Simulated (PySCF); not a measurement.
**C₃H₇FSi: NMR shifts at several levels of theory**

Aim: compute the NMR shifts of C₃H₇FSi (`C=CC[SiH2]F`) at several levels, and see how far they spread and what each costs.

The runs use PySCF 2.14.0, with density-fitted response routines of our own; the level of theory stands in each step. All values are computed, except where a source is named. Atoms count from 0, in the outputs and in this text.

### 1 The molecule as given

12 atoms, charge 0, multiplicity 1; geometry from: GFN2-xTB. The atoms were then displaced at random by about 0.01 Å, so the start is not that level's minimum.

Bonds of the start (Å): C0–C1 1.33, C1–C2 1.50, C2–Si3 1.87, Si3–F4 1.65, C0–H5 1.07, C0–H6 1.08, C1–H7 1.09, C2–H8 1.11, C2–H9 1.08, Si3–H10 1.44, Si3–H11 1.47.

### 2 Relaxing the molecule at PBE0-D3(BJ)/def2-SVP

What the job is given:

```
{"job": {"xc": "PBE0", "basis": "def2-SVP", "d3": "d3bj", "grid": 1, "shake": 0.01, "kind": "geom"}, "charge": 0, "multiplicity": 1}
C      2.024980    -0.007990    -0.551710
C      1.062240    -0.025210     0.372030
C     -0.267960    -0.704400     0.215990
Si    -1.649060     0.540210     0.057190
F     -3.035060    -0.343320    -0.083450
H      1.872870    -0.469800    -1.508740
H      2.946610     0.532820    -0.408510
H      1.238620     0.487610     1.315060
H     -0.429700    -1.331730     1.115360
H     -0.230850    -1.354750    -0.642350
H     -1.619290     1.311270    -1.158520
H     -1.873700     1.337020     1.268630
```

Launch:

```console
OMP_NUM_THREADS=1 python probes_run.py task.json out
```

One launch serves the whole session: the jobs run in the order shown.

The program printed:

```text
step   0  E = -507.28124654  max force = 0.028471
step   1  E = -507.28487707  max force = 0.016480
step   2  E = -507.28649924  max force = 0.003046
step   3  E = -507.28655963  max force = 0.002288
step   4  E = -507.28665119  max force = 0.001190
step   5  E = -507.28668868  max force = 0.000838
step   6  E = -507.28673552  max force = 0.000542
step   7  E = -507.28680191  max force = 0.000726
step   8  E = -507.28681483  max force = 0.000854
step   9  E = -507.28682258  max force = 0.000601
step  10  E = -507.28684072  max force = 0.000557
step  11  E = -507.28685422  max force = 0.000467
step  12  E = -507.28686175  max force = 0.000447
optimisation converged
```

It took 54 s on 1 thread of Arm Neoverse V1, shared host; peak memory 0.46 GiB.

Relaxation path:

| step | energy from step 0 (eV) | largest force component (eV/Å) |
| --- | --- | --- |
| 0 | 0.0000 | 1.4640 |
| 1 | -0.0988 | 0.8474 |
| 2 | -0.1429 | 0.1566 |
| 3 | -0.1446 | 0.1177 |
| 4 | -0.1471 | 0.0612 |
| 5 | -0.1481 | 0.0431 |
| 6 | -0.1494 | 0.0279 |
| 7 | -0.1512 | 0.0373 |
| 8 | -0.1515 | 0.0439 |
| 9 | -0.1517 | 0.0309 |
| 10 | -0.1522 | 0.0286 |
| 11 | -0.1526 | 0.0240 |
| 12 | -0.1528 | 0.0230 |

Distances of close pairs at the start and the end, largest changes first:

| bond | before (Å) | after (Å) | change (Å) |
| --- | --- | --- | --- |
| Si3–H10 | 1.440 | 1.489 | +0.049 |
| C2–H9 | 1.078 | 1.102 | +0.025 |
| Si3–H11 | 1.467 | 1.490 | +0.023 |
| C0–H5 | 1.073 | 1.095 | +0.022 |
| Si3–F4 | 1.650 | 1.630 | -0.020 |
| C0–H6 | 1.078 | 1.093 | +0.014 |
| C2–Si3 | 1.866 | 1.876 | +0.010 |
| C1–H7 | 1.088 | 1.097 | +0.009 |

The final coordinates are the input of the step that follows.

| at the end point | value |
| --- | --- |
| point group (found at 0.08 Å tolerance) | C1 |
| rotational constants (GHz, main isotopes) | 12.459, 1.777, 1.699 |
| dipole moment (D) | 1.52 |

### 3 NMR shieldings: HF/pcSseg-2

What the job is given:

```
{"job": {"kind": "nmr", "xc": "HF", "basis": "pcSseg-2", "pop": false}, "charge": 0, "multiplicity": 1}
C      2.154003     0.409069    -0.256777
C      1.380214     0.011532     0.757601
C      0.155886    -0.838056     0.630582
Si    -1.316697     0.298742     0.387333
F     -2.696383    -0.569042     0.413500
H      1.965630     0.083026    -1.285185
H      3.011109     1.066351    -0.092550
H      1.613415     0.374566     1.766285
H     -0.008539    -1.457729     1.526777
H      0.216367    -1.515431    -0.236954
H     -1.226242     0.970539    -0.938705
H     -1.388979     1.305087     1.484253
```

Method: GIAO HF/pcSseg-2 NMR shielding, non-relativistic, gas phase.

The program printed:

```text
final grid: 94760 points
cycle   1  E = -506.1072513034  dE =  4.449e-01  |g| = 5.659e-01  |ddm| = 2.310e+00
cycle   2  E = -506.1747311593  dE = -6.748e-02  |g| = 3.324e-01  |ddm| = 5.130e-01
cycle   3  E = -506.1915014578  dE = -1.677e-02  |g| = 6.433e-02  |ddm| = 1.772e-01
cycle   4  E = -506.1929188002  dE = -1.417e-03  |g| = 1.044e-02  |ddm| = 8.386e-02
cycle   5  E = -506.1929607298  dE = -4.193e-05  |g| = 2.600e-03  |ddm| = 1.309e-02
cycle   6  E = -506.1929646589  dE = -3.929e-06  |g| = 8.571e-04  |ddm| = 4.142e-03
cycle   7  E = -506.1929650665  dE = -4.077e-07  |g| = 2.754e-04  |ddm| = 1.448e-03
cycle   8  E = -506.1929651052  dE = -3.863e-08  |g| = 1.006e-04  |ddm| = 4.100e-04
cycle   9  E = -506.1929651092  dE = -4.078e-09  |g| = 2.434e-05  |ddm| = 1.671e-04
cycle  10  E = -506.1929651096  dE = -4.059e-10  |g| = 1.136e-05  |ddm| = 6.022e-05
converged SCF energy = -506.1929651096

GIAO shielding tensors (ppm)
atom      isotropic    diamagn.    paramagn.     s11        s22        s33       span
  0 C       65.653     252.501    -186.848    -65.876     98.055    164.779    230.656
  1 C       51.364     253.243    -201.879    -87.627     71.034    170.686    258.313
  2 C      174.880     243.360     -68.480    158.129    166.855    199.656     41.528
  3 Si     397.586     872.736    -475.151    368.396    386.950    437.410     69.014
  4 F      394.293     468.185     -73.891    373.803    392.196    416.881     43.078
  5 H       26.395      32.576      -6.181     22.817     25.273     31.094      8.277
  6 H       26.344      29.636      -3.292     23.222     25.068     30.742      7.520
  7 H       25.736      30.917      -5.182     23.315     25.594     28.299      4.984
  8 H       30.097      30.079       0.017     26.237     28.165     35.887      9.649
  9 H       29.784      31.436      -1.652     26.057     28.623     34.671      8.614
 10 H       27.399      30.249      -2.849     24.344     26.508     31.345      7.001
 11 H       27.358      29.402      -2.043     24.111     26.278     31.686      7.575
```

Wall time 20 s (1 thread of Arm Neoverse V1, shared host); peak memory 1.1 GiB.

Shifts follow as δ = σ(reference) − σ, with reference shieldings (ppm) from runs at the same level and on the same kind of geometry: 1H TMS 31.68, 13C TMS 191.5, 29Si TMS 383.0, 19F CFCl3 245.3. The references are single molecules in the gas phase, so shifts against H2O, NH3, PH3, H3PO4 or CFCl3 are not on the usual liquid scales and can be off by tens of ppm. Atoms listed in one row are averaged.

| atoms | environment | σ (ppm) | δ (ppm) |
| --- | --- | --- | --- |
| C1 | alkene CH | 51.4 | 140.1 |
| C0 | terminal =CH2 carbon | 65.7 | 125.8 |
| C2 | allylic sp3 CH2 bonded to Si | 174.9 | 16.6 |
| H7 | hydrogen on an alkene CH | 25.74 | 5.95 |
| H6 | hydrogen on a terminal =CH2 carbon | 26.34 | 5.34 |
| H5 | hydrogen on a terminal =CH2 carbon | 26.39 | 5.29 |
| H10, H11 | hydrogen on a silicon bonded to C, F | 27.38 | 4.30 |
| H8, H9 | hydrogen on an allylic sp3 CH2 bonded to Si | 29.94 | 1.74 |
| Si3 | silicon bonded to C, F, 2 H | 397.6 | -14.6 |
| F4 | fluorine bonded to Si | 394.3 | -149.0 |

### 4 Shielding tensors: LDA/pcSseg-2

Settings changed since step 3:

```diff
@@ -1,2 +1,2 @@
-{"job": {"kind": "nmr", "xc": "HF", "basis": "pcSseg-2", "pop": false}, "charge": 0, "multiplicity": 1}
+{"job": {"kind": "nmr", "xc": "LDA", "basis": "pcSseg-2", "pop": false}, "charge": 0, "multiplicity": 1}
 C      2.154003     0.409069    -0.256777
```

With the program's defaults for keys left out, this is: GIAO LDA/pcSseg-2 NMR shielding, non-relativistic, gas phase.

The program printed:

```text
coarse grid: 10312 points
cycle   1  E = -504.9909101677  dE =  1.984e-01  |g| = 7.547e-01  |ddm| = 2.537e+00
cycle   2  E = -504.7057179863  dE =  2.852e-01  |g| = 1.462e+00  |ddm| = 1.700e+00
cycle   3  E = -505.0999924311  dE = -3.943e-01  |g| = 1.932e-01  |ddm| = 1.274e+00
cycle   4  E = -505.1061241407  dE = -6.132e-03  |g| = 6.273e-02  |ddm| = 1.527e-01
cycle   5  E = -505.1070063589  dE = -8.822e-04  |g| = 1.073e-02  |ddm| = 5.922e-02
cycle   6  E = -505.1070285095  dE = -2.215e-05  |g| = 6.126e-03  |ddm| = 1.533e-02
cycle   7  E = -505.1070367980  dE = -8.288e-06  |g| = 2.214e-03  |ddm| = 4.648e-03
final grid: 94760 points
cycle   8  E = -505.1028689553  dE = -7.100e-05  |g| = 5.923e-03  |ddm| = 4.910e-02
cycle   9  E = -505.1028208649  dE =  4.809e-05  |g| = 1.447e-02  |ddm| = 1.373e-02
cycle  10  E = -505.1028772253  dE = -5.636e-05  |g| = 1.714e-03  |ddm| = 1.021e-02
cycle  11  E = -505.1028779729  dE = -7.476e-07  |g| = 3.726e-04  |ddm| = 1.370e-03
cycle  12  E = -505.1028780043  dE = -3.147e-08  |g| = 1.367e-04  |ddm| = 3.718e-04
cycle  13  E = -505.1028780071  dE = -2.798e-09  |g| = 2.579e-05  |ddm| = 9.795e-05
cycle  14  E = -505.1028780072  dE = -1.033e-10  |g| = 5.483e-06  |ddm| = 2.319e-05
converged SCF energy = -505.1028780072

GIAO shielding tensors (ppm)
atom      isotropic    diamagn.    paramagn.     s11        s22        s33       span
  0 C       47.565     252.525    -204.960    -67.839     60.150    150.383    218.223
  1 C       37.409     255.261    -217.852    -82.377     39.100    155.504    237.881
  2 C      153.094     247.306     -94.212    124.319    148.608    186.354     62.034
  3 Si     301.913     877.050    -575.137    258.955    273.353    373.431    114.476
  4 F      358.773     465.180    -106.407    325.358    355.296    395.666     70.308
  5 H       25.354      30.980      -5.626     21.741     25.095     29.226      7.484
  6 H       25.276      29.464      -4.188     22.456     24.673     28.701      6.245
  7 H       24.642      30.590      -5.949     22.508     24.483     26.934      4.427
  8 H       28.534      29.972      -1.438     25.246     27.163     33.192      7.945
  9 H       28.397      30.803      -2.406     25.366     27.335     32.490      7.124
 10 H       25.619      28.838      -3.219     22.862     24.920     29.076      6.214
 11 H       25.522      28.317      -2.795     22.578     24.659     29.329      6.751
```

It took 39 s on 1 thread of Arm Neoverse V1, shared host; peak memory 0.95 GiB.

In short: δ C1 142.9, C0 132.7, C2 27.2, Si3 1.1, H7 6.13, H6 5.49 ppm.

### 5 Shielding tensors: PBE/pcSseg-2

Settings changed since step 4:

```diff
@@ -1,2 +1,2 @@
-{"job": {"kind": "nmr", "xc": "LDA", "basis": "pcSseg-2", "pop": false}, "charge": 0, "multiplicity": 1}
+{"job": {"kind": "nmr", "xc": "PBE", "basis": "pcSseg-2", "pop": false}, "charge": 0, "multiplicity": 1}
 C      2.154003     0.409069    -0.256777
```

Method: GIAO PBE/pcSseg-2 NMR shielding, non-relativistic, gas phase.

The program printed:

```text
coarse grid: 10312 points
cycle   1  E = -507.4815255725  dE =  2.074e-01  |g| = 7.546e-01  |ddm| = 2.381e+00
cycle   2  E = -507.2004966273  dE =  2.810e-01  |g| = 1.464e+00  |ddm| = 1.710e+00
cycle   3  E = -507.5888111902  dE = -3.883e-01  |g| = 1.899e-01  |ddm| = 1.294e+00
cycle   4  E = -507.5952241033  dE = -6.413e-03  |g| = 5.970e-02  |ddm| = 1.579e-01
cycle   5  E = -507.5960437803  dE = -8.197e-04  |g| = 1.190e-02  |ddm| = 5.613e-02
cycle   6  E = -507.5960592918  dE = -1.551e-05  |g| = 9.055e-03  |ddm| = 1.460e-02
cycle   7  E = -507.5960805778  dE = -2.129e-05  |g| = 1.781e-03  |ddm| = 6.393e-03
cycle   8  E = -507.5960813527  dE = -7.749e-07  |g| = 3.613e-04  |ddm| = 2.080e-03
final grid: 94760 points
cycle   9  E = -507.6019928019  dE = -1.039e-04  |g| = 9.855e-03  |ddm| = 5.314e-02
cycle  10  E = -507.6019524631  dE =  4.034e-05  |g| = 1.546e-02  |ddm| = 1.844e-02
cycle  11  E = -507.6020163926  dE = -6.393e-05  |g| = 2.361e-03  |ddm| = 1.218e-02
cycle  12  E = -507.6020175565  dE = -1.164e-06  |g| = 9.103e-04  |ddm| = 1.933e-03
cycle  13  E = -507.6020177740  dE = -2.175e-07  |g| = 1.703e-04  |ddm| = 7.804e-04
cycle  14  E = -507.6020177792  dE = -5.185e-09  |g| = 8.856e-05  |ddm| = 1.883e-04
cycle  15  E = -507.6020177804  dE = -1.193e-09  |g| = 1.712e-05  |ddm| = 5.386e-05
cycle  16  E = -507.6020177805  dE = -6.435e-11  |g| = 2.706e-06  |ddm| = 1.838e-05
converged SCF energy = -507.6020177805

GIAO shielding tensors (ppm)
atom      isotropic    diamagn.    paramagn.     s11        s22        s33       span
  0 C       52.897     252.652    -199.755    -59.649     68.975    149.366    209.016
  1 C       41.730     254.966    -213.236    -74.943     46.797    153.337    228.280
  2 C      153.751     246.560     -92.809    127.573    148.796    184.883     57.311
  3 Si     329.072     876.791    -547.719    289.690    306.245    391.281    101.591
  4 F      359.973     465.999    -106.026    328.847    357.807    393.264     64.417
  5 H       25.880      31.969      -6.089     22.328     25.566     29.745      7.418
  6 H       25.790      29.417      -3.626     22.913     25.171     29.288      6.375
  7 H       25.161      30.640      -5.479     23.109     24.995     27.379      4.270
  8 H       29.054      29.898      -0.844     25.797     27.729     33.635      7.837
  9 H       28.898      31.376      -2.478     25.874     27.940     32.881      7.006
 10 H       26.273      29.897      -3.624     23.486     25.555     29.777      6.292
 11 H       26.186      29.100      -2.914     23.208     25.313     30.037      6.828
```

Run time: 50 s. Hardware: 1 thread of Arm Neoverse V1, shared host; peak memory 0.87 GiB.

This run: δ C1 137.7, C0 126.5, C2 25.6, Si3 -5.6, H7 6.02, H6 5.39 ppm.

### 6 Shielding tensors: BLYP/pcSseg-2

Settings changed since step 5:

```diff
@@ -1,2 +1,2 @@
-{"job": {"kind": "nmr", "xc": "PBE", "basis": "pcSseg-2", "pop": false}, "charge": 0, "multiplicity": 1}
+{"job": {"kind": "nmr", "xc": "BLYP", "basis": "pcSseg-2", "pop": false}, "charge": 0, "multiplicity": 1}
 C      2.154003     0.409069    -0.256777
```

Level: GIAO BLYP/pcSseg-2 NMR shielding, non-relativistic, gas phase.

The program printed:

```text
coarse grid: 10312 points
cycle   1  E = -507.8090514435  dE =  2.079e-01  |g| = 8.065e-01  |ddm| = 2.365e+00
cycle   2  E = -507.4691640815  dE =  3.399e-01  |g| = 1.601e+00  |ddm| = 1.872e+00
cycle   3  E = -507.9293762697  dE = -4.602e-01  |g| = 2.088e-01  |ddm| = 1.433e+00
cycle   4  E = -507.9369691291  dE = -7.593e-03  |g| = 6.806e-02  |ddm| = 1.751e-01
cycle   5  E = -507.9380485691  dE = -1.079e-03  |g| = 1.242e-02  |ddm| = 6.362e-02
cycle   6  E = -507.9380767236  dE = -2.815e-05  |g| = 7.259e-03  |ddm| = 1.573e-02
cycle   7  E = -507.9380895572  dE = -1.283e-05  |g| = 2.105e-03  |ddm| = 5.365e-03
cycle   8  E = -507.9380906410  dE = -1.084e-06  |g| = 3.744e-04  |ddm| = 2.147e-03
final grid: 94760 points
cycle   9  E = -507.9455767623  dE = -8.745e-05  |g| = 7.258e-03  |ddm| = 5.216e-02
cycle  10  E = -507.9455534159  dE =  2.335e-05  |g| = 1.183e-02  |ddm| = 1.312e-02
cycle  11  E = -507.9455886316  dE = -3.522e-05  |g| = 2.165e-03  |ddm| = 8.969e-03
cycle  12  E = -507.9455895347  dE = -9.030e-07  |g| = 7.232e-04  |ddm| = 1.690e-03
cycle  13  E = -507.9455896624  dE = -1.277e-07  |g| = 2.517e-04  |ddm| = 7.021e-04
cycle  14  E = -507.9455896753  dE = -1.293e-08  |g| = 9.795e-05  |ddm| = 2.283e-04
cycle  15  E = -507.9455896770  dE = -1.668e-09  |g| = 1.655e-05  |ddm| = 6.502e-05
cycle  16  E = -507.9455896770  dE = -5.844e-11  |g| = 2.933e-06  |ddm| = 1.815e-05
converged SCF energy = -507.9455896770

GIAO shielding tensors (ppm)
atom      isotropic    diamagn.    paramagn.     s11        s22        s33       span
  0 C       50.036     251.007    -200.972    -62.812     68.265    144.655    207.467
  1 C       36.751     253.021    -216.271    -81.134     43.021    148.365    229.499
  2 C      149.027     244.387     -95.361    123.372    143.610    180.097     56.725
  3 Si     321.932     876.031    -554.098    283.700    301.280    380.817     97.118
  4 F      358.462     466.793    -108.330    327.564    356.821    391.003     63.439
  5 H       26.170      31.943      -5.773     22.683     25.842     29.986      7.302
  6 H       26.083      29.856      -3.773     23.228     25.450     29.571      6.342
  7 H       25.429      30.876      -5.447     23.411     25.188     27.688      4.277
  8 H       29.322      30.218      -0.896     26.187     28.145     33.634      7.447
  9 H       29.183      31.482      -2.299     26.238     28.386     32.924      6.685
 10 H       26.599      29.916      -3.316     23.841     25.876     30.082      6.241
 11 H       26.513      29.180      -2.667     23.561     25.629     30.348      6.787
```

Run time: 49 s. Hardware: 1 thread of Arm Neoverse V1, shared host; peak memory 0.87 GiB.

Key values: δ C1 138.3, C0 125.0, C2 26.0, Si3 -12.3, H7 5.95, H6 5.29 ppm.

### 7 Nuclear shieldings: BP86/pcSseg-2

Settings changed since step 6:

```diff
@@ -1,2 +1,2 @@
-{"job": {"kind": "nmr", "xc": "BLYP", "basis": "pcSseg-2", "pop": false}, "charge": 0, "multiplicity": 1}
+{"job": {"kind": "nmr", "xc": "BP86", "basis": "pcSseg-2", "pop": false}, "charge": 0, "multiplicity": 1}
 C      2.154003     0.409069    -0.256777
```

With the program's defaults for keys left out, this is: GIAO BP86/pcSseg-2 NMR shielding, non-relativistic, gas phase.

The program printed:

```text
coarse grid: 10312 points
cycle   1  E = -507.9202437417  dE =  2.067e-01  |g| = 7.562e-01  |ddm| = 2.372e+00
cycle   2  E = -507.6465534654  dE =  2.737e-01  |g| = 1.463e+00  |ddm| = 1.615e+00
cycle   3  E = -508.0264198834  dE = -3.799e-01  |g| = 1.911e-01  |ddm| = 1.209e+00
cycle   4  E = -508.0329809971  dE = -6.561e-03  |g| = 5.821e-02  |ddm| = 1.555e-01
cycle   5  E = -508.0337598910  dE = -7.789e-04  |g| = 1.254e-02  |ddm| = 5.397e-02
cycle   6  E = -508.0337747640  dE = -1.487e-05  |g| = 9.804e-03  |ddm| = 1.489e-02
cycle   7  E = -508.0338000685  dE = -2.530e-05  |g| = 1.831e-03  |ddm| = 6.926e-03
cycle   8  E = -508.0338008324  dE = -7.640e-07  |g| = 3.974e-04  |ddm| = 2.056e-03
final grid: 94760 points
cycle   9  E = -508.0390306769  dE = -9.602e-05  |g| = 6.609e-03  |ddm| = 5.307e-02
cycle  10  E = -508.0390149376  dE =  1.574e-05  |g| = 1.087e-02  |ddm| = 1.097e-02
cycle  11  E = -508.0390385433  dE = -2.361e-05  |g| = 1.551e-03  |ddm| = 7.362e-03
cycle  12  E = -508.0390388672  dE = -3.239e-07  |g| = 7.308e-04  |ddm| = 1.300e-03
cycle  13  E = -508.0390390202  dE = -1.530e-07  |g| = 2.326e-04  |ddm| = 6.353e-04
cycle  14  E = -508.0390390327  dE = -1.252e-08  |g| = 7.508e-05  |ddm| = 1.897e-04
cycle  15  E = -508.0390390339  dE = -1.116e-09  |g| = 1.221e-05  |ddm| = 6.106e-05
cycle  16  E = -508.0390390339  dE = -4.161e-11  |g| = 1.826e-06  |ddm| = 1.665e-05
converged SCF energy = -508.0390390339

GIAO shielding tensors (ppm)
atom      isotropic    diamagn.    paramagn.     s11        s22        s33       span
  0 C       53.056     252.551    -199.495    -59.282     69.185    149.264    208.546
  1 C       41.868     254.853    -212.985    -74.598     46.930    153.271    227.868
  2 C      153.752     246.517     -92.765    127.777    148.876    184.603     56.826
  3 Si     329.063     876.819    -547.756    290.295    307.174    389.721     99.427
  4 F      360.646     465.876    -105.230    330.321    358.635    392.981     62.661
  5 H       25.947      31.866      -5.919     22.413     25.619     29.810      7.398
  6 H       25.865      29.526      -3.661     23.001     25.235     29.359      6.357
  7 H       25.247      30.682      -5.435     23.213     25.079     27.449      4.235
  8 H       29.133      30.035      -0.902     25.887     27.825     33.687      7.800
  9 H       28.979      31.415      -2.436     25.952     28.052     32.933      6.981
 10 H       26.341      29.885      -3.544     23.548     25.622     29.854      6.306
 11 H       26.257      29.125      -2.868     23.275     25.380     30.116      6.840
```

It took 49 s on 1 thread of Arm Neoverse V1, shared host; peak memory 0.87 GiB.

Key values: δ C1 137.3, C0 126.1, C2 25.4, Si3 -7.0, H7 5.99, H6 5.37 ppm.

### 8 Shielding tensors: OPBE/pcSseg-2

Settings changed since step 7:

```diff
@@ -1,2 +1,2 @@
-{"job": {"kind": "nmr", "xc": "BP86", "basis": "pcSseg-2", "pop": false}, "charge": 0, "multiplicity": 1}
+{"job": {"kind": "nmr", "xc": "OPBE", "basis": "pcSseg-2", "pop": false}, "charge": 0, "multiplicity": 1}
 C      2.154003     0.409069    -0.256777
```

Level: GIAO OPBE/pcSseg-2 NMR shielding, non-relativistic, gas phase.

The program printed:

```text
coarse grid: 10312 points
cycle   1  E = -507.7534945126  dE =  1.922e-01  |g| = 7.276e-01  |ddm| = 2.414e+00
cycle   2  E = -507.5120678725  dE =  2.414e-01  |g| = 1.379e+00  |ddm| = 1.649e+00
cycle   3  E = -507.8528172020  dE = -3.407e-01  |g| = 1.664e-01  |ddm| = 1.255e+00
cycle   4  E = -507.8581050089  dE = -5.288e-03  |g| = 5.840e-02  |ddm| = 1.514e-01
cycle   5  E = -507.8588850190  dE = -7.800e-04  |g| = 1.388e-02  |ddm| = 5.180e-02
cycle   6  E = -507.8589000907  dE = -1.507e-05  |g| = 1.134e-02  |ddm| = 1.536e-02
cycle   7  E = -507.8589347623  dE = -3.467e-05  |g| = 1.980e-03  |ddm| = 8.465e-03
cycle   8  E = -507.8589358215  dE = -1.059e-06  |g| = 4.508e-04  |ddm| = 2.500e-03
final grid: 94760 points
cycle   9  E = -507.8556882161  dE = -2.278e-04  |g| = 2.121e-02  |ddm| = 8.003e-02
cycle  10  E = -507.8555414122  dE =  1.468e-04  |g| = 3.654e-02  |ddm| = 3.320e-02
cycle  11  E = -507.8557542555  dE = -2.128e-04  |g| = 3.433e-03  |ddm| = 2.296e-02
cycle  12  E = -507.8557557556  dE = -1.500e-06  |g| = 1.542e-03  |ddm| = 3.139e-03
cycle  13  E = -507.8557563589  dE = -6.033e-07  |g| = 4.586e-04  |ddm| = 1.350e-03
cycle  14  E = -507.8557564109  dE = -5.196e-08  |g| = 1.628e-04  |ddm| = 3.873e-04
cycle  15  E = -507.8557564175  dE = -6.602e-09  |g| = 2.317e-05  |ddm| = 1.156e-04
cycle  16  E = -507.8557564176  dE = -1.395e-10  |g| = 4.462e-06  |ddm| = 3.223e-05
converged SCF energy = -507.8557564176

GIAO shielding tensors (ppm)
atom      isotropic    diamagn.    paramagn.     s11        s22        s33       span
  0 C       61.670     254.609    -192.939    -47.329     76.949    155.390    202.719
  1 C       51.665     256.367    -204.702    -60.639     57.456    158.179    218.818
  2 C      160.422     248.289     -87.867    135.790    156.117    189.359     53.568
  3 Si     358.646     877.757    -519.111    322.286    338.306    415.345     93.059
  4 F      367.251     466.181     -98.929    338.712    364.873    398.170     59.458
  5 H       25.884      32.804      -6.919     22.362     25.491     29.800      7.438
  6 H       25.767      28.696      -2.929     22.873     25.159     29.270      6.397
  7 H       25.165      30.440      -5.275     23.109     25.081     27.305      4.195
  8 H       29.067      29.218      -0.151     25.683     27.566     33.952      8.270
  9 H       28.864      31.509      -2.645     25.732     27.766     33.095      7.364
 10 H       26.373      30.774      -4.401     23.517     25.667     29.935      6.418
 11 H       26.297      29.594      -3.296     23.270     25.444     30.178      6.908
```

Wall time 49 s (1 thread of Arm Neoverse V1, shared host); peak memory 0.87 GiB.

In short: δ C1 132.7, C0 122.7, C2 24.0, Si3 -3.1, H7 6.03, H6 5.43 ppm.

(Part 1 of 2 ends here.)
